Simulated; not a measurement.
**IrO: energy against volume**

This session on IrO sets out to follow the energy without spin against volume.

Program: an electronic-structure code. Level of theory: DFT r2SCAN, scalar-relativistic, plane waves, PAW. These are calculated values, not measurements.

2 further runs of the same task are left out: 2 that didn't finish. Runs told in other sessions of the task aren't counted.

## 1. The starting structure

Symmetry: F-43m, No. 216, cubic system. Conventional cell: a = 4.730 Å, b = 4.730 Å, c = 4.730 Å, α = 90.00°, β = 90.00°, γ = 90.00°. Ir (site symmetry -43m) is surrounded by 4 O at 2.05 Å. O (site symmetry -43m) has 4 Ir at 2.05 Å in its first shell of neighbours.

As a file:

```xyz
2
Lattice="0.0000 2.3648 2.3648 2.3648 0.0000 2.3648 2.3648 2.3648 0.0000" Properties=species:S:1:pos:R:3 pbc="T T T"
Ir    0.0000    0.0000    0.0000
O     1.1824    1.1824    1.1824
```

It is the result of an earlier relaxation at this level (volume 13.22 Å³/atom; gap on the mesh: none (metal)).

The structure is invented: a known structure type filled with these elements, not a reported compound.

## 2. V/V0 = 0.8, start: no spin polarisation

The input, input.yaml:

```yaml
crystal:
  lattice:
    - [0.0, 2.1952967006, 2.1952967006]
    - [2.1952967006, 0.0, 2.1952967006]
    - [2.1952967006, 2.1952967006, 0.0]
  atoms:
    - { symbol: Ir, position: [0.0, 0.0, 0.0] }
    - { symbol: O, position: [0.25, 0.25, 0.25] }
basis:
  ecutwfc: 500
kpoints:
  mp_grid: { grid: [16, 16, 16] }
hamiltonian:
  xc: r2scan
scf:
  occupations: { method: gaussian, width: 0.1 }
output:
  forces: true
  stress: true
  eigenvalues: true
```

The run is started by

```bash
> dft run input.yaml --threads 1 --pin off --max-ram 2560MiB --backend cpu --events-out ev --progress --plain --runs-dir out
```

Log, shortened:

```text
Warning: RAYON_NUM_THREADS=1 ignored (pool sized by the plan → 1); use --threads N
[...]
Pseudopotentials: kind: paw
Pseudopotential: Ir, paw, valence charge 17, recommended cutoff 500 eV (meta_gga), Ir.paw
Pseudopotential: O, paw, valence charge 6, recommended cutoff 500 eV (meta_gga), O.paw
Functional definition: r2SCAN
[...]
Crystal: 2 atoms, lattice volume = 21.160 Å³
Basis set: ecut = 500 eV, 537 PW (Γ), exchange–correlation on 96×96×96 points (64 copies of the dense FFT grid, shifted against one another)
Bands: 16, of which v1, the nominal top of the filled ones, is band 12 counted from 1 (11 counted from 0)
Symmetry: 24 space group operations
Space group: F-43m (ITA 216), of the structure as read, at distance tolerance 2.8e-5 Å
k-points: 145 of 4096 (time reversal used)
[...]
SCF iter   1: F=—  HF=-12512.182266 eV  |F-HF|=—  |Δ(HF+E_count)|=         —  Δρ=1.86e-2  dr2=7.68e-2  dr2_τ=2.00e-1  ethr=1.77e-3  ⟨swp⟩=5.4  Hψ=11636  notcnv=0
[...]
SCF iter   7: F=-12512.262339 eV  HF=-12512.262339 eV  |F-HF|=2.51e-8  |Δ(HF+E_count)|=   6.33e-8  Δρ=1.41e-5  dr2=3.39e-8  dr2_τ=3.31e-9  ethr=4.35e-10  ⟨swp⟩=6.1  Hψ=10425  notcnv=0
[...]
SCF converged after 7 iterations
Free energy (F): -12512.262339 eV
[...]
E sigma→0 (E₀):  -12512.258241 eV
Entropy (-TS):   -0.008196 eV (-4.098 meV/atom)
Fermi energy:    21.777162 eV
[...]
--- Forces (eV/Å), atoms counted from 1 ---
  atom   1  Ir    -0.00000000     0.00000000     0.00000000
  atom   2  O      0.00000000    -0.00000000    -0.00000000
[...]
--- Stress (GPa, compression-positive) ---
       77.725401       0.000000       0.000000
       -0.000000      77.725401      -0.000000
        0.000000      -0.000000      77.725401
  P = ⅓ Tr σ = 77.7254 GPa (777.254 kbar)
--- Band table (eV; the first three rows and the last of 145) ---
  k-point 0: bands = ["-74.1148", "-30.4336", "-30.4336", "-30.4336", "-3.9134", "10.2446", "10.2446", "10.2446", "17.9767", "17.9767", "18.2688", "23.8238", "23.8238", "23.8238", "36.2777", "36.2777"]
[...]
```

Wall time 8.8 s (1 thread of Intel Xeon Platinum 8488C (Sapphire Rapids), shared host); peak memory 0.45 GiB.

Result: -6256.1291 eV/atom at zero smearing, pressure 77.73 GPa and no gap on the mesh.

## 3. V/V0 = 0.86, start: no spin polarisation

Changes to input.yaml since step 2:

```diff
@@ -2,5 +2,5 @@
   lattice:
-    - [0.0, 2.1952967006, 2.1952967006]
-    - [2.1952967006, 0.0, 2.1952967006]
-    - [2.1952967006, 2.1952967006, 0.0]
+    - [0.0, 2.248861517, 2.248861517]
+    - [2.248861517, 0.0, 2.248861517]
+    - [2.248861517, 2.248861517, 0.0]
   atoms:
```

The run is started by

```bash
> dft run input.yaml --threads 1 --pin off --max-ram 2560MiB --backend cpu --events-out ev --progress --plain --runs-dir out
```

Log, shortened:

```text
[...]
SCF converged after 8 iterations
Free energy (F): -12512.855552 eV
[...]
E sigma→0 (E₀):  -12512.851726 eV
Entropy (-TS):   -0.007652 eV (-3.826 meV/atom)
Fermi energy:    19.686849 eV
[...]
--- Forces (eV/Å), atoms counted from 1 ---
  atom   1  Ir    -0.00000000     0.00000000    -0.00000000
  atom   2  O      0.00000000    -0.00000000     0.00000000
[...]
--- Stress (GPa, compression-positive) ---
       44.093403      -0.000000       0.000000
       -0.000000      44.093403      -0.000000
        0.000000      -0.000000      44.093403
  P = ⅓ Tr σ = 44.0934 GPa (440.934 kbar)
--- Band table (eV; the first three rows and the last of 145) ---
  k-point 0: bands = ["-75.8309", "-32.1339", "-32.1339", "-32.1339", "-5.0596", "9.1460", "9.1460", "9.1460", "16.3201", "16.3201", "16.5180", "21.6365", "21.6365", "21.6365", "33.9492", "33.9492"]
[...]
```

Wall time 9.1 s (1 thread of Intel Xeon Platinum 8488C (Sapphire Rapids), shared host); peak memory 0.46 GiB.

Result: -6256.4259 eV/atom at zero smearing, pressure 44.09 GPa and no gap on the mesh.

## 4. V/V0 = 0.92, start: no spin polarisation

Changes to input.yaml since step 3:

```diff
@@ -2,5 +2,5 @@
   lattice:
-    - [0.0, 2.248861517, 2.248861517]
-    - [2.248861517, 0.0, 2.248861517]
-    - [2.248861517, 2.248861517, 0.0]
+    - [0.0, 2.2999894193, 2.2999894193]
+    - [2.2999894193, 0.0, 2.2999894193]
+    - [2.2999894193, 2.2999894193, 0.0]
   atoms:
```

The run is started by

```bash
> dft run input.yaml --threads 1 --pin off --max-ram 2560MiB --backend cpu --events-out ev --progress --plain --runs-dir out
```

Log, shortened:

```text
Warning: RAYON_NUM_THREADS=1 ignored (pool sized by the plan → 1); use --threads N
[...]
[... 4 set-up lines as earlier in the session ...]
[...]
Crystal: 2 atoms, lattice volume = 24.334 Å³
Basis set: ecut = 500 eV, 609 PW (Γ), exchange–correlation on 96×96×96 points (64 copies of the dense FFT grid, shifted against one another)
Bands: 16, of which v1, the nominal top of the filled ones, is band 12 counted from 1 (11 counted from 0)
[... 1 set-up line as earlier in the session ...]
Space group: F-43m (ITA 216), of the structure as read, at distance tolerance 2.9e-5 Å
k-points: 145 of 4096 (time reversal used)
[...]
SCF iter   1: F=—  HF=-12513.092451 eV  |F-HF|=—  |Δ(HF+E_count)|=         —  Δρ=8.97e-3  dr2=1.19e-2  dr2_τ=1.30e-1  ethr=1.77e-3  ⟨swp⟩=5.0  Hψ=10577  notcnv=0
[...]
SCF iter   8: F=-12513.169084 eV  HF=-12513.169084 eV  |F-HF|=1.98e-8  |Δ(HF+E_count)|=   6.89e-9  Δρ=1.20e-5  dr2=2.94e-8  dr2_τ=1.40e-9  ethr=4.35e-10  ⟨swp⟩=5.8  Hψ=9791  notcnv=0
[...]
SCF converged after 8 iterations
Free energy (F): -12513.169084 eV
[...]
E sigma→0 (E₀):  -12513.165253 eV
Entropy (-TS):   -0.007662 eV (-3.831 meV/atom)
Fermi energy:    17.869573 eV
[...]
--- Forces (eV/Å), atoms counted from 1 ---
  atom   1  Ir    -0.00000000     0.00000000     0.00000000
  atom   2  O      0.00000000    -0.00000000    -0.00000000
[...]
--- Stress (GPa, compression-positive) ---
       20.613345       0.000000       0.000000
        0.000000      20.613345      -0.000000
        0.000000      -0.000000      20.613345
  P = ⅓ Tr σ = 20.6133 GPa (206.133 kbar)
--- Band table (eV; the first three rows and the last of 145) ---
  k-point 0: bands = ["-77.3336", "-33.6232", "-33.6232", "-33.6232", "-6.0559", "8.1878", "8.1878", "8.1878", "14.8660", "14.8660", "14.9846", "19.7211", "19.7211", "19.7211", "31.8982", "31.8982"]
[...]
```

It took 8.1 s on 1 thread of Intel Xeon Platinum 8488C (Sapphire Rapids), shared host; peak memory 0.45 GiB.

This run gives -6256.5826 eV/atom at zero smearing, pressure 20.61 GPa and no gap on the mesh.

## 5. V/V0 = 0.96, start: no spin polarisation

Changes to input.yaml since step 4:

```diff
@@ -2,5 +2,5 @@
   lattice:
-    - [0.0, 2.2999894193, 2.2999894193]
-    - [2.2999894193, 0.0, 2.2999894193]
-    - [2.2999894193, 2.2999894193, 0.0]
+    - [0.0, 2.3328508508, 2.3328508508]
+    - [2.3328508508, 0.0, 2.3328508508]
+    - [2.3328508508, 2.3328508508, 0.0]
   atoms:
@@ -20 +20,5 @@
   eigenvalues: true
+  write_density: true
+  write_potential: true
+  elf: true
+  volumetric_format: npy
```

The run is started by

```bash
> dft run input.yaml --threads 1 --pin off --max-ram 2560MiB --backend cpu --events-out ev --progress --plain --runs-dir out
```

Log, shortened:

```text
Warning: RAYON_NUM_THREADS=1 ignored (pool sized by the plan → 1); use --threads N
[...]
[... 4 set-up lines as earlier in the session ...]
[...]
Crystal: 2 atoms, lattice volume = 25.392 Å³
Basis set: ecut = 500 eV, 645 PW (Γ), exchange–correlation on 100×100×100 points (64 copies of the dense FFT grid, shifted against one another)
Bands: 16, of which v1, the nominal top of the filled ones, is band 12 counted from 1 (11 counted from 0)
[... 2 set-up lines as earlier in the session ...]
k-points: 145 of 4096 (time reversal used)
[...]
SCF iter   1: F=—  HF=-12513.193372 eV  |F-HF|=—  |Δ(HF+E_count)|=         —  Δρ=7.98e-3  dr2=6.47e-3  dr2_τ=1.15e-1  ethr=1.77e-3  ⟨swp⟩=4.9  Hψ=10466  notcnv=0
[...]
SCF iter   9: F=-12513.265500 eV  HF=-12513.265500 eV  |F-HF|=1.86e-8  |Δ(HF+E_count)|=   3.29e-9  Δρ=1.23e-5  dr2=3.14e-8  dr2_τ=2.77e-9  ethr=2.49e-10  ⟨swp⟩=5.2  Hψ=12157  notcnv=0
[...]
SCF converged after 9 iterations
Free energy (F): -12513.265500 eV
[...]
E sigma→0 (E₀):  -12513.261388 eV
Entropy (-TS):   -0.008226 eV (-4.113 meV/atom)
Fermi energy:    16.789646 eV
[...]
--- Forces (eV/Å), atoms counted from 1 ---
  atom   1  Ir    -0.00000000     0.00000000     0.00000000
  atom   2  O      0.00000000    -0.00000000     0.00000000
[...]
--- Stress (GPa, compression-positive) ---
        9.055459      -0.000000       0.000000
       -0.000000       9.055459      -0.000000
        0.000000      -0.000000       9.055459
  P = ⅓ Tr σ = 9.0555 GPa (90.555 kbar)
--- Band table (eV; the first three rows and the last of 145) ---
  k-point 0: bands = ["-78.2316", "-34.5141", "-34.5141", "-34.5141", "-6.6517", "7.6150", "7.6150", "7.6150", "13.9936", "13.9936", "14.0657", "18.5735", "18.5735", "18.5735", "30.6595", "30.6595"]
[...]
```

Wall time 15 s (1 thread of Intel Xeon Platinum 8488C (Sapphire Rapids), shared host); peak memory 0.46 GiB.

Axes a, b and c in the maps are those of this run's conventional cell (a, b, c = 4.666, 4.666, 4.666 Å).

Density in a lattice plane of the grid's cell (edges 4.67 and 4.67 Å, at 0.000 of the third edge), which holds Ir.

Ten even steps from '0' (0.04 e/Å³) to '9' (8.93 e/Å³):
```
997520000000000000002579
875210000000000000001257
432100000000000000000123
110000000000000000000001
000000000000000000000000
000000000001110000000000
000000000123432100000000
000000001257875210000000
000000002579997520000000
000000012699999621000000
000000002579997520000000
000000001257875210000000
000000000123432100000000
000000000001110000000000
000000000000000000000000
110000000000000000000001
432100000000000000000123
875210000000000000001257
997520000000000000002579
999621000000000000012699
```
Columns run along the first of these edges and rows up along the second, over one cell in 24 and 20 even steps from the bottom left corner. Atoms in the plane (fractional): Ir at (0.00, 0.00), Ir at (0.50, 0.50).

ELF in the same plane.

Ten even steps from ' ' (0.02) to '@' (0.75):
```
**##%%@@##++--::..              ..::--++##@@%%##
@@@@%%**++--::..                  ..::--++**%%@@
@@%%**==::::....      ......      ....::::==**%%
##**==::..............::::::..............::==**
====::..............::======::..............::==
::::..............::==**##**==::..............::
....      ....::::==**%%@@%%**==::::....      ..
          ..::--++**%%@@@@@@%%**++--::..        
        ..::--++##@@%%##**##%%@@##++--::..      
        ..--==**@@@@%%++--++%%@@@@**==--..      
        ..::--++##@@%%##**##%%@@##++--::..      
          ..::--++**%%@@@@@@%%**++--::..        
....      ....::::==**%%@@%%**==::::....      ..
::::..............::==**##**==::..............::
====::..............::======::..............::==
##**==::..............::::::..............::==**
@@%%**==::::....      ......      ....::::==**%%
@@@@%%**++--::..                  ..::--++**%%@@
**##%%@@##++--::..              ..::--++##@@%%##
--++%%@@@@**==--..              ..--==**@@@@%%++
```
Columns run along the first of these edges and rows up along the second, over one cell in 24 and 20 even steps from the bottom left corner. Atoms in the plane (fractional): Ir at (0.00, 0.00), Ir at (0.50, 0.50).

Both are smooth fields of the valence electrons: close to the nuclei they are not physical.

Outside the cores ELF peaks at 0.83 in the shell around O, 0.6 Å from O.

Result: -6256.6307 eV/atom at zero smearing, pressure 9.06 GPa and no gap on the mesh.

## 6. V/V0 = 1, start: no spin polarisation

The input, input.yaml:

```yaml
crystal:
  lattice:
    - [0.0, 2.3648116834, 2.3648116834]
    - [2.3648116834, 0.0, 2.3648116834]
    - [2.3648116834, 2.3648116834, 0.0]
  atoms:
    - { symbol: Ir, position: [0.0, 0.0, 0.0] }
    - { symbol: O, position: [0.25, 0.25, 0.25] }
basis:
  ecutwfc: 500
kpoints:
  mp_grid: { grid: [16, 16, 16] }
hamiltonian:
  xc: r2scan
scf:
  occupations: { method: gaussian, width: 0.1 }
output:
  forces: true
  stress: true
  eigenvalues: true
```

The run is started by

```bash
> dft run input.yaml --threads 1 --pin off --max-ram 2560MiB --backend cpu --events-out ev --progress --plain --runs-dir out
```

Log, shortened:

```text
[...]
SCF converged after 7 iterations
Free energy (F): -12513.294159 eV
[...]
E sigma→0 (E₀):  -12513.289622 eV
Entropy (-TS):   -0.009074 eV (-4.537 meV/atom)
Fermi energy:    15.804100 eV
[...]
--- Forces (eV/Å), atoms counted from 1 ---
  atom   1  Ir    -0.00000000     0.00000000    -0.00000000
  atom   2  O      0.00000000    -0.00000000    -0.00000000
[...]
--- Stress (GPa, compression-positive) ---
       -0.008335       0.000000       0.000000
        0.000000      -0.008335      -0.000000
        0.000000      -0.000000      -0.008335
  P = ⅓ Tr σ = -0.0083 GPa (-0.083 kbar)
--- Band table (eV; the first three rows and the last of 145) ---
  k-point 0: bands = ["-79.0532", "-35.3302", "-35.3302", "-35.3302", "-7.2014", "7.0880", "7.0880", "7.0880", "13.1911", "13.1911", "13.2197", "17.5175", "17.5175", "17.5175", "29.5098", "29.5098"]
[...]
```

Wall time 8.6 s (1 thread of Intel Xeon Platinum 8488C (Sapphire Rapids), shared host); peak memory 0.47 GiB.

This run gives -6256.6448 eV/atom at zero smearing, pressure -0.01 GPa and no gap on the mesh.

## 7. V/V0 = 1.04, start: no spin polarisation

Changes to input.yaml since step 6:

```diff
@@ -2,5 +2,5 @@
   lattice:
-    - [0.0, 2.3648116834, 2.3648116834]
-    - [2.3648116834, 0.0, 2.3648116834]
-    - [2.3648116834, 2.3648116834, 0.0]
+    - [0.0, 2.3959311953, 2.3959311953]
+    - [2.3959311953, 0.0, 2.3959311953]
+    - [2.3959311953, 2.3959311953, 0.0]
   atoms:
```

The run is started by

```bash
> dft run input.yaml --threads 1 --pin off --max-ram 2560MiB --backend cpu --events-out ev --progress --plain --runs-dir out
```

Log, shortened:

```text
[...]
SCF converged after 8 iterations
Free energy (F): -12513.269622 eV
[...]
E sigma→0 (E₀):  -12513.264780 eV
Entropy (-TS):   -0.009685 eV (-4.843 meV/atom)
Fermi energy:    14.898381 eV
[...]
--- Forces (eV/Å), atoms counted from 1 ---
  atom   1  Ir    -0.00000000    -0.00000000    -0.00000000
  atom   2  O      0.00000000    -0.00000000    -0.00000000
[...]
--- Stress (GPa, compression-positive) ---
       -7.142911       0.000000       0.000000
        0.000000      -7.142911      -0.000000
        0.000000      -0.000000      -7.142911
  P = ⅓ Tr σ = -7.1429 GPa (-71.429 kbar)
--- Band table (eV; the first three rows and the last of 145) ---
  k-point 0: bands = ["-79.8102", "-36.0829", "-36.0829", "-36.0829", "-7.7105", "6.6013", "6.6013", "6.6013", "12.4383", "12.4488", "12.4488", "16.5422", "16.5422", "16.5422", "28.4389", "28.4389"]
[...]
```

Wall time 8.8 s (1 thread of Intel Xeon Platinum 8488C (Sapphire Rapids), shared host); peak memory 0.47 GiB.

Result: -6256.6324 eV/atom at zero smearing, pressure -7.14 GPa and no gap on the mesh.

## 8. V/V0 = 1.1, start: no spin polarisation

Changes to input.yaml since step 7:

```diff
@@ -2,5 +2,5 @@
   lattice:
-    - [0.0, 2.3959311953, 2.3959311953]
-    - [2.3959311953, 0.0, 2.3959311953]
-    - [2.3959311953, 2.3959311953, 0.0]
+    - [0.0, 2.4411480775, 2.4411480775]
+    - [2.4411480775, 0.0, 2.4411480775]
+    - [2.4411480775, 2.4411480775, 0.0]
   atoms:
```

The run is started by

```bash
> dft run input.yaml --threads 1 --pin off --max-ram 2560MiB --backend cpu --events-out ev --progress --plain --runs-dir out
```

Log, shortened:

```text
Warning: RAYON_NUM_THREADS=1 ignored (pool sized by the plan → 1); use --threads N
[...]
[... 4 set-up lines as earlier in the session ...]
[...]
Crystal: 2 atoms, lattice volume = 29.095 Å³
Basis set: ecut = 500 eV, 725 PW (Γ), exchange–correlation on 108×108×108 points (64 copies of the dense FFT grid, shifted against one another)
Bands: 16, of which v1, the nominal top of the filled ones, is band 12 counted from 1 (11 counted from 0)
[... 1 set-up line as earlier in the session ...]
Space group: F-43m (ITA 216), of the structure as read, at distance tolerance 3.1e-5 Å
k-points: 145 of 4096 (time reversal used)
[...]
SCF iter   1: F=—  HF=-12513.108142 eV  |F-HF|=—  |Δ(HF+E_count)|=         —  Δρ=1.10e-2  dr2=2.82e-2  dr2_τ=8.50e-2  ethr=1.77e-3  ⟨swp⟩=5.1  Hψ=10361  notcnv=0
[...]
SCF iter   7: F=-12513.157001 eV  HF=-12513.157001 eV  |F-HF|=2.73e-10  |Δ(HF+E_count)|=   4.79e-9  Δρ=1.31e-6  dr2=4.98e-10  dr2_τ=4.36e-11  ethr=2.47e-10  ⟨swp⟩=2.0  Hψ=7142  notcnv=0
[...]
SCF converged after 7 iterations
Free energy (F): -12513.157001 eV
[...]
E sigma→0 (E₀):  -12513.151848 eV
Entropy (-TS):   -0.010306 eV (-5.153 meV/atom)
Fermi energy:    13.662667 eV
[...]
--- Forces (eV/Å), atoms counted from 1 ---
  atom   1  Ir    -0.00000000     0.00000000    -0.00000000
  atom   2  O      0.00000000    -0.00000000     0.00000000
[...]
--- Stress (GPa, compression-positive) ---
      -15.122613       0.000000       0.000000
        0.000000     -15.122613      -0.000000
        0.000000      -0.000000     -15.122613
  P = ⅓ Tr σ = -15.1226 GPa (-151.226 kbar)
--- Band table (eV; the first three rows and the last of 145) ---
  k-point 0: bands = ["-80.8472", "-37.1145", "-37.1145", "-37.1145", "-8.4060", "5.9371", "5.9371", "5.9371", "11.3729", "11.4302", "11.4302", "15.2100", "15.2100", "15.2100", "26.9624", "26.9624"]
[...]
```

Run time: 12 s. Hardware: 1 thread of Intel Xeon Platinum 8488C (Sapphire Rapids), shared host; peak memory 0.5 GiB.

Result: -6256.5759 eV/atom at zero smearing, pressure -15.12 GPa and no gap on the mesh.

## 9. V/V0 = 1.18, start: no spin polarisation

Changes to input.yaml since step 8:

```diff
@@ -2,5 +2,5 @@
   lattice:
-    - [0.0, 2.4411480775, 2.4411480775]
-    - [2.4411480775, 0.0, 2.4411480775]
-    - [2.4411480775, 2.4411480775, 0.0]
+    - [0.0, 2.4989480711, 2.4989480711]
+    - [2.4989480711, 0.0, 2.4989480711]
+    - [2.4989480711, 2.4989480711, 0.0]
   atoms:
```

The run is started by

```bash
> dft run input.yaml --threads 1 --pin off --max-ram 2560MiB --backend cpu --events-out ev --progress --plain --runs-dir out
```

Log, shortened:

```text
Warning: RAYON_NUM_THREADS=1 ignored (pool sized by the plan → 1); use --threads N
[...]
[... 4 set-up lines as earlier in the session ...]
[...]
Crystal: 2 atoms, lattice volume = 31.211 Å³
Basis set: ecut = 500 eV, 821 PW (Γ), exchange–correlation on 108×108×108 points (64 copies of the dense FFT grid, shifted against one another)
Bands: 16, of which v1, the nominal top of the filled ones, is band 12 counted from 1 (11 counted from 0)
[... 2 set-up lines as earlier in the session ...]
k-points: 145 of 4096 (time reversal used)
[...]
SCF iter   1: F=—  HF=-12512.870189 eV  |F-HF|=—  |Δ(HF+E_count)|=         —  Δρ=1.24e-2  dr2=4.34e-2  dr2_τ=7.60e-2  ethr=1.77e-3  ⟨swp⟩=5.2  Hψ=10384  notcnv=0
[...]
SCF iter   7: F=-12512.907511 eV  HF=-12512.907511 eV  |F-HF|=5.28e-11  |Δ(HF+E_count)|=   1.57e-9  Δρ=1.48e-6  dr2=6.71e-10  dr2_τ=1.92e-11  ethr=2.40e-10  ⟨swp⟩=2.0  Hψ=7106  notcnv=0
[...]
SCF converged after 7 iterations
Free energy (F): -12512.907511 eV
[...]
E sigma→0 (E₀):  -12512.901841 eV
Entropy (-TS):   -0.011341 eV (-5.671 meV/atom)
Fermi energy:    12.212570 eV
[...]
--- Forces (eV/Å), atoms counted from 1 ---
  atom   1  Ir    -0.00000000    -0.00000000    -0.00000000
  atom   2  O      0.00000000    -0.00000000    -0.00000000
[...]
--- Stress (GPa, compression-positive) ---
      -22.075777      -0.000000       0.000000
        0.000000     -22.075777      -0.000000
        0.000000      -0.000000     -22.075777
  P = ⅓ Tr σ = -22.0758 GPa (-220.758 kbar)
--- Band table (eV; the first three rows and the last of 145) ---
  k-point 0: bands = ["-82.0697", "-38.3321", "-38.3321", "-38.3321", "-9.2288", "5.1550", "5.1550", "5.1550", "10.1224", "10.2251", "10.2251", "13.6426", "13.6426", "13.6426", "25.2013", "25.2013"]
[...]
```

Run time: 11 s. Hardware: 1 thread of Intel Xeon Platinum 8488C (Sapphire Rapids), shared host; peak memory 0.5 GiB.

Read-out: -6256.4509 eV/atom at zero smearing, pressure -22.08 GPa and no gap on the mesh.

## 10. The sweep of the volume side by side

The cell is scaled evenly at fixed fractional positions; V0 is the volume of the base cell. Start: no spin polarisation.

| V/V0 | energy above the lowest (meV/atom) | pressure (GPa) |
| --- | --- | --- |
| 0.80 | 516 | 77.7 |
| 0.86 | 219 | 44.1 |
| 0.92 | 62.2 | 20.6 |
| 0.96 | 14.1 | 9.1 |
| 1.00 | 0.00 | 0.0 |
| 1.04 | 12.4 | -7.1 |
| 1.10 | 68.9 | -15.1 |
| 1.18 | 194 | -22.1 |

## 11. Results

| quantity | value |
| --- | --- |
| lowest point, start “no spin polarisation” | V/V0 = 1.00 |

**Reading.** For the start “no spin polarisation” the lowest point lies at V/V0 = 1.00. The pressure passes through zero near V/V0 = 1.000, about 13.22 Å³/atom. The runs treat Ir without spin-orbit coupling. The final runs have no spin polarisation, so a magnetic state may lie lower.
